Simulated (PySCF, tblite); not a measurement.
# C5H8N4Si: geometry, infrared bands and NMR shifts

What infrared bands and NMR shifts should C5H8N4Si (`C[SiH](C)n1ncc(C#N)n1`) show?

The runs use tblite 0.8.0 and PySCF 2.14.0, with density-fitted response routines of our own; the level of theory stands in each step. All values are computed, except where a source is named. Atoms are numbered from 0 throughout.

### Step 1. The molecule as given

18 atoms, charge 0, multiplicity 1; geometry from: force field or distance geometry start.

Bonds of the start (Å): C0–Si1 1.84, Si1–C2 1.89, Si1–N3 1.80, N3–N4 1.32, N4–C5 1.34, C5–C6 1.40, C6–C7 1.45, C7–N8 1.15, C6–N9 1.35, N9–N3 1.34, C0–H10 1.11, C0–H11 1.14, C0–H12 1.12, Si1–H13 1.44, C2–H14 1.12, C2–H15 1.10, C2–H16 1.10, C5–H17 1.09.

### Step 2. Relaxing the molecule with GFN2-xTB

The job: settings as JSON, then the geometry in Å.

```
{"job": {"kind": "relax", "xc": "GFN2-xTB", "basis": "xTB"}, "charge": 0, "multiplicity": 1}
C     -2.169000     1.097400     0.563700
Si    -1.341600    -0.144700    -0.519300
C     -1.699900    -1.889500     0.117900
N      0.432100     0.145200    -0.545400
N      1.209000     0.359800    -1.596700
C      2.474600     0.526800    -1.196000
C      2.495900     0.404200     0.194500
C      3.637200     0.506900     1.081800
N      4.557100     0.591600     1.772500
N      1.210100     0.162500     0.543200
H     -1.839800     1.105000     1.619400
H     -3.289300     0.898000     0.599700
H     -2.087000     2.146400     0.192900
H     -1.827900    -0.016000    -1.872100
H     -1.220800    -1.927500     1.131400
H     -2.780100    -2.089300     0.211800
H     -1.139900    -2.591000    -0.521900
H      3.370700     0.720600    -1.789000
```

Launch:

```sh
> OMP_NUM_THREADS=1 python probes_run.py task.json out
```

The driver reads the jobs from task.json and runs them one after another.

The log of the run:

```text
step      E/eV     max force
  0    -765.57591    3.349
  1    -765.89493    1.499
  2    -765.95378    2.978
  3    -766.00030    2.039
  4    -766.04744    0.601
  5    -766.07827    0.356
  6    -766.09445    0.492
  7    -766.10890    0.343
  8    -766.12514    0.336
  9    -766.13886    0.281
 10    -766.14781    0.314
 11    -766.15286    0.219
 12    -766.15661    0.150
 13    -766.16001    0.153
 14    -766.16347    0.160
 15    -766.16665    0.143
 16    -766.16919    0.121
 17    -766.17124    0.107
 18    -766.17309    0.138
 19    -766.17467    0.128
 20    -766.17573    0.080
 21    -766.17634    0.053
 22    -766.17675    0.053
 23    -766.17716    0.047
 24    -766.17755    0.057
 25    -766.17789    0.053
 26    -766.17816    0.052
 27    -766.17843    0.059
 28    -766.17876    0.052
 29    -766.17919    0.068
 30    -766.17969    0.060
 31    -766.18015    0.052
 32    -766.18055    0.042
 33    -766.18091    0.059
 34    -766.18129    0.060
 35    -766.18169    0.051
 36    -766.18209    0.060
 37    -766.18250    0.062
 38    -766.18295    0.066
 39    -766.18339    0.052
 40    -766.18368    0.038
 41    -766.18380    0.024
 42    -766.18385    0.020
 43    -766.18391    0.020
 44    -766.18400    0.023
 45    -766.18409    0.026
 46    -766.18416    0.021
 47    -766.18421    0.020
 48    -766.18424    0.014
 49    -766.18428    0.015
 50    -766.18431    0.015
 51    -766.18435    0.020
 52    -766.18442    0.027
 53    -766.18451    0.028
 54    -766.18461    0.022
 55    -766.18468    0.016
 56    -766.18471    0.013
 57    -766.18474    0.010
 58    -766.18476    0.009
```

Along the way: (not every step is listed)

```
step  energy from step 0 (eV)  largest force (eV/Å)
   0                   0.0000                3.3493
   1                  -0.3190                1.4994
   2                  -0.3779                2.9783
   3                  -0.4244                2.0394
   4                  -0.4715                0.6010
   5                  -0.5024                0.3562
   6                  -0.5185                0.4917
   7                  -0.5330                0.3433
   8                  -0.5492                0.3363
  12                  -0.5807                0.1497
  16                  -0.5933                0.1211
  20                  -0.5998                0.0797
  24                  -0.6016                0.0573
  28                  -0.6028                0.0524
  32                  -0.6046                0.0417
  36                  -0.6062                0.0600
  40                  -0.6078                0.0384
  44                  -0.6081                0.0235
  48                  -0.6083                0.0142
  52                  -0.6085                0.0269
  53                  -0.6086                0.0279
  54                  -0.6087                0.0221
  55                  -0.6088                0.0162
  56                  -0.6088                0.0129
  57                  -0.6088                0.0105
  58                  -0.6088                0.0087
```

Distances of close pairs at the start and the end, largest changes first:

```
  bond  before (Å)  after (Å)  change (Å)
C0–H11       1.138      1.085      -0.053
C0–Si1       1.844      1.895      +0.051
 C6–C7       1.449      1.403      -0.046
C2–H14       1.122      1.088      -0.034
C0–H12       1.116      1.087      -0.029
 N3–N9       1.338      1.310      -0.028
 C6–N9       1.354      1.331      -0.023
 N4–C5       1.338      1.315      -0.023
```

The end geometry stands in the next job.

### Step 3. Infrared spectrum with GFN2-xTB

The job: settings as JSON, then the geometry in Å.

```
{"job": {"kind": "ir", "xc": "GFN2-xTB", "basis": "xTB"}, "charge": 0, "multiplicity": 1}
C     -2.112282     1.174627     0.577539
Si    -1.351806    -0.148387    -0.545994
C     -1.575470    -1.904635     0.132046
N      0.408682     0.151544    -0.524224
N      1.131338     0.368241    -1.608314
C      2.367806     0.523455    -1.189111
C      2.360828     0.388545     0.219063
C      3.445368     0.478903     1.104425
N      4.355446     0.561483     1.796215
N      1.103420     0.154635     0.586802
H     -1.682963     1.129885     1.575614
H     -3.185508     1.042421     0.670763
H     -1.935909     2.173984     0.188766
H     -1.663786     0.002463    -1.966075
H     -1.147913    -1.993500     1.128131
H     -2.625408    -2.172119     0.196221
H     -1.086098    -2.639556    -0.501771
H      3.185495     0.714327    -1.851754
```

The log of the run:

```text
mode    cm-1     km/mol
  1      -1.5      0.58
  2      63.3      0.01
  3      75.6      1.35
  4     112.5      0.09
  5     124.8      0.03
  6     143.3      1.17
  7     154.5      4.42
  8     176.1      0.50
  9     227.9     23.81
 10     251.2     22.67
 11     410.6     37.89
 12     482.8      2.45
 13     530.0      9.42
 14     598.2    101.29
 15     610.9     40.19
 16     646.7     39.29
 17     668.3      1.38
 18     680.5      0.01
 19     709.1     44.66
 20     768.8      3.12
 21     796.5      1.31
 22     830.1      5.76
 23     836.7    121.06
 24     836.9    212.79
 25     857.2    272.92
 26     992.5      7.54
 27    1038.7     21.10
 28    1106.5      4.70
 29    1222.3    120.04
 30    1254.3    145.48
 31    1337.1     28.22
 32    1365.3     27.95
 33    1368.0     10.81
 34    1429.6      6.08
 35    1462.7      0.37
 36    1467.2      2.45
 37    1469.4      0.21
 38    1474.1      2.65
 39    1497.1     52.07
 40    2285.7    249.24
 41    2381.9    247.29
 42    3027.0      9.70
 43    3031.1     17.76
 44    3033.9     18.03
 45    3038.0      9.89
 46    3052.2      0.53
 47    3054.9     38.56
 48    3197.4     11.22
```

Which atoms move in the most intense modes:

| cm⁻¹ | km/mol | atoms |
| --- | --- | --- |
| 598 | 101.3 | H13 84 % |
| 837 | 121.1 | H14 22 %, H10 21 %, H16 15 %, H12 11 % |
| 837 | 212.8 | Si1 27 %, H12 21 %, H16 17 %, C0 12 % |
| 857 | 272.9 | H11 21 %, H15 21 %, Si1 11 % |
| 1222 | 120.0 | N3 58 %, N4 25 % |
| 1254 | 145.5 | N3 58 %, N9 33 % |
| 2286 | 249.2 | H13 97 % |
| 2382 | 247.3 | C7 60 %, N8 38 % |

### Step 4. NMR shieldings: PBE0/pcSseg-1

Settings changed since step 3:

```diff
@@ -1,2 +1,2 @@
-{"job": {"kind": "ir", "xc": "GFN2-xTB", "basis": "xTB"}, "charge": 0, "multiplicity": 1}
+{"job": {"kind": "nmr", "xc": "PBE0", "basis": "pcSseg-1"}, "charge": 0, "multiplicity": 1}
 C     -2.112282     1.174627     0.577539
```

Method: GIAO PBE0/pcSseg-1 NMR shielding, non-relativistic, gas phase.

The log of the run:

```text
coarse grid: 16264 points
cycle   1  E = -703.0306915139  dE =  1.670e+00  |g| = 6.385e-01  |ddm| = 4.153e+00
cycle   2  E = -702.8438920927  dE =  1.868e-01  |g| = 1.111e+00  |ddm| = 1.547e+00
cycle   3  E = -703.1166800179  dE = -2.728e-01  |g| = 2.356e-01  |ddm| = 1.101e+00
cycle   4  E = -703.1277918439  dE = -1.111e-02  |g| = 7.347e-02  |ddm| = 2.089e-01
cycle   5  E = -703.1286855154  dE = -8.937e-04  |g| = 3.583e-02  |ddm| = 7.606e-02
cycle   6  E = -703.1289520276  dE = -2.665e-04  |g| = 6.493e-03  |ddm| = 2.924e-02
cycle   7  E = -703.1289609805  dE = -8.953e-06  |g| = 2.292e-03  |ddm| = 6.807e-03
final grid: 154912 points
cycle   8  E = -703.1819249228  dE = -3.097e-05  |g| = 9.103e-03  |ddm| = 3.600e-02
cycle   9  E = -703.1819044307  dE =  2.049e-05  |g| = 1.312e-02  |ddm| = 1.802e-02
cycle  10  E = -703.1819432268  dE = -3.880e-05  |g| = 2.498e-03  |ddm| = 1.137e-02
cycle  11  E = -703.1819446491  dE = -1.422e-06  |g| = 5.890e-04  |ddm| = 2.178e-03
cycle  12  E = -703.1819447076  dE = -5.852e-08  |g| = 2.457e-04  |ddm| = 5.679e-04
cycle  13  E = -703.1819447189  dE = -1.132e-08  |g| = 8.642e-05  |ddm| = 2.279e-04
cycle  14  E = -703.1819447204  dE = -1.465e-09  |g| = 3.112e-05  |ddm| = 7.826e-05
cycle  15  E = -703.1819447206  dE = -1.942e-10  |g| = 4.714e-06  |ddm| = 2.456e-05
converged SCF energy = -703.1819447206

GIAO shielding tensors (ppm)
atom      isotropic    diamagn.    paramagn.     s11        s22        s33       span
  0 C      187.878     255.013     -67.135    179.973    189.766    193.894     13.921
  1 Si     342.269     882.412    -540.143    321.314    346.566    358.927     37.613
  2 C      187.575     255.016     -67.441    179.797    189.057    193.871     14.074
  3 N      -26.187     331.752    -357.939   -120.205    -59.016    100.659    220.864
  4 N     -113.369     323.932    -437.301   -357.512   -154.257    171.662    529.174
  5 C       40.109     252.237    -212.128    -43.116     34.345    129.096    172.211
  6 C       56.676     254.253    -197.577    -29.182     71.261    127.948    157.130
  7 C       69.185     258.056    -188.871    -45.813    -39.109    292.477    338.290
  8 N      -61.554     340.591    -402.145   -231.189   -183.779    230.306    461.496
  9 N     -121.931     326.016    -447.947   -396.487   -161.102    191.797    588.284
 10 H       30.692      32.597      -1.906     25.750     29.085     37.241     11.491
 11 H       31.478      28.897       2.581     27.248     28.117     39.069     11.821
 12 H       31.199      30.981       0.218     26.799     28.515     38.282     11.483
 13 H       26.014      29.800      -3.786     22.228     24.482     31.331      9.103
 14 H       30.797      32.615      -1.818     25.904     29.248     37.239     11.335
 15 H       31.492      28.895       2.597     27.275     28.080     39.122     11.846
 16 H       31.225      31.034       0.192     26.719     28.691     38.265     11.546
 17 H       23.611      29.934      -6.323     21.507     23.304     26.023      4.515
```

Run time: 34 s. Hardware: 1 thread of Arm Neoverse V2, shared host; peak memory 0.95 GiB.

Shifts follow as δ = σ(reference) − σ, with reference shieldings (ppm) from runs at the same level and on the same kind of geometry: 1H TMS 31.72, 13C TMS 186.9, 29Si TMS 349.2, 15N NH3 267.7. The references are single molecules in the gas phase, so shifts against H2O, NH3 or PH3 are not on the usual liquid scales. Atoms listed in one row are averaged.

```csv
atoms,environment,σ (ppm),δ (ppm),δ scaled to CDCl3
C5,aromatic CH next to a ring nitrogen,40.1,146.8,141.4
C6,substituted aromatic carbon next to a ring nitrogen,56.7,130.2,125.2
C7,nitrile carbon,69.2,117.7,113.0
"C0, C2",methyl carbon bonded to Si,187.7,-0.8,-2.7
H17,hydrogen on an aromatic CH next to a ring nitrogen,23.61,8.11,7.75
H13,"hydrogen on a silicon bonded to 2 C, N",26.01,5.70,–
"H10, H11, H12, H14, H15, H16",hydrogen on a methyl carbon bonded to Si,31.15,0.57,0.64
Si1,"silicon bonded to 2 C, N, H",342.3,6.9,–
N9,pyridine-type nitrogen of an azole,-121.9,389.7,–
N4,pyridine-type nitrogen of an azole,-113.4,381.1,–
N8,nitrile nitrogen,-61.6,329.3,–
N3,pyrrole-type ring nitrogen,-26.2,293.9,–
```

The scaled column applies a straight-line fit of computed shieldings to shifts measured in CDCl3 (root-mean-square error 0.16 ppm for H, 1.9 ppm for C).

Charges from the same density, by scheme (e):

| atoms | Mulliken | IAO | Hirshfeld | ESP fit |
| --- | --- | --- | --- | --- |
| C0, C2 | -0.63 | -0.73 | -0.21 | -0.59 |
| Si1 | 0.95 | 1.05 | 0.44 | 0.66 |
| N3 | -0.33 | -0.10 | 0.01 | 0.51 |
| N4 | -0.19 | -0.21 | -0.12 | -0.53 |
| C5 | 0.10 | -0.08 | -0.01 | 0.04 |
| C6 | 0.12 | 0.00 | 0.03 | 0.12 |
| C7 | 0.14 | 0.14 | 0.08 | 0.33 |
| N8 | -0.23 | -0.22 | -0.20 | -0.42 |
| N9 | -0.24 | -0.21 | -0.10 | -0.45 |

Mayer bond orders: C0–Si1 0.99, Si1–C2 0.99, Si1–N3 0.64, N3–N4 1.21, N4–C5 1.55, C5–C6 1.24, C6–C7 0.99, C7–N8 3.02, C6–N9 1.41, N9–N3 1.26.

Ring of atoms N3, N4, C5, C6, N9: NICS(0) -13.9, NICS(1) -13.8, NICS(1)zz -34.0 ppm.

### Step 5. Results

| quantity | value |
| --- | --- |
| strongest single infrared mode (GFN2-xTB) | 857 cm⁻¹, 273 km/mol |
| zero-point energy (GFN2-xTB) | 80.3 kcal/mol |
| 13C shifts against TMS (PBE0/pcSseg-1) | 146.8, 130.2, 117.7, -0.8 ppm |
| 1H shifts against TMS (PBE0/pcSseg-1) | 8.11, 5.70, 0.57 ppm |
| 29Si shifts against TMS (PBE0/pcSseg-1) | 6.9 ppm |
| 15N shifts against NH3 (PBE0/pcSseg-1) | 389.7, 381.1, 329.3, 293.9 ppm |

What this shows: Over 58 steps the energy fell by 0.609 eV; of the bonded pairs, C0–H11 changed most, 1.138 to 1.085 Å. The lowest mode is slightly imaginary (2i cm⁻¹), a soft motion within the noise of the Hessian, so the minimum is not strictly shown. The strongest single mode, at 857 cm⁻¹, is spread over many atoms; the largest shares are those of H11, H15. Unscaled tight-binding wavenumbers are off by several per cent, some by more. Its intensities can rank the bands wrongly. At PBE0/pcSseg-1: Shielding is most anisotropic at N9 (span 588 ppm, paramagnetic term -448 ppm). NICS(1)zz of -34 ppm above the planar ring from N3 marks a diatropic (aromatic) ring current.
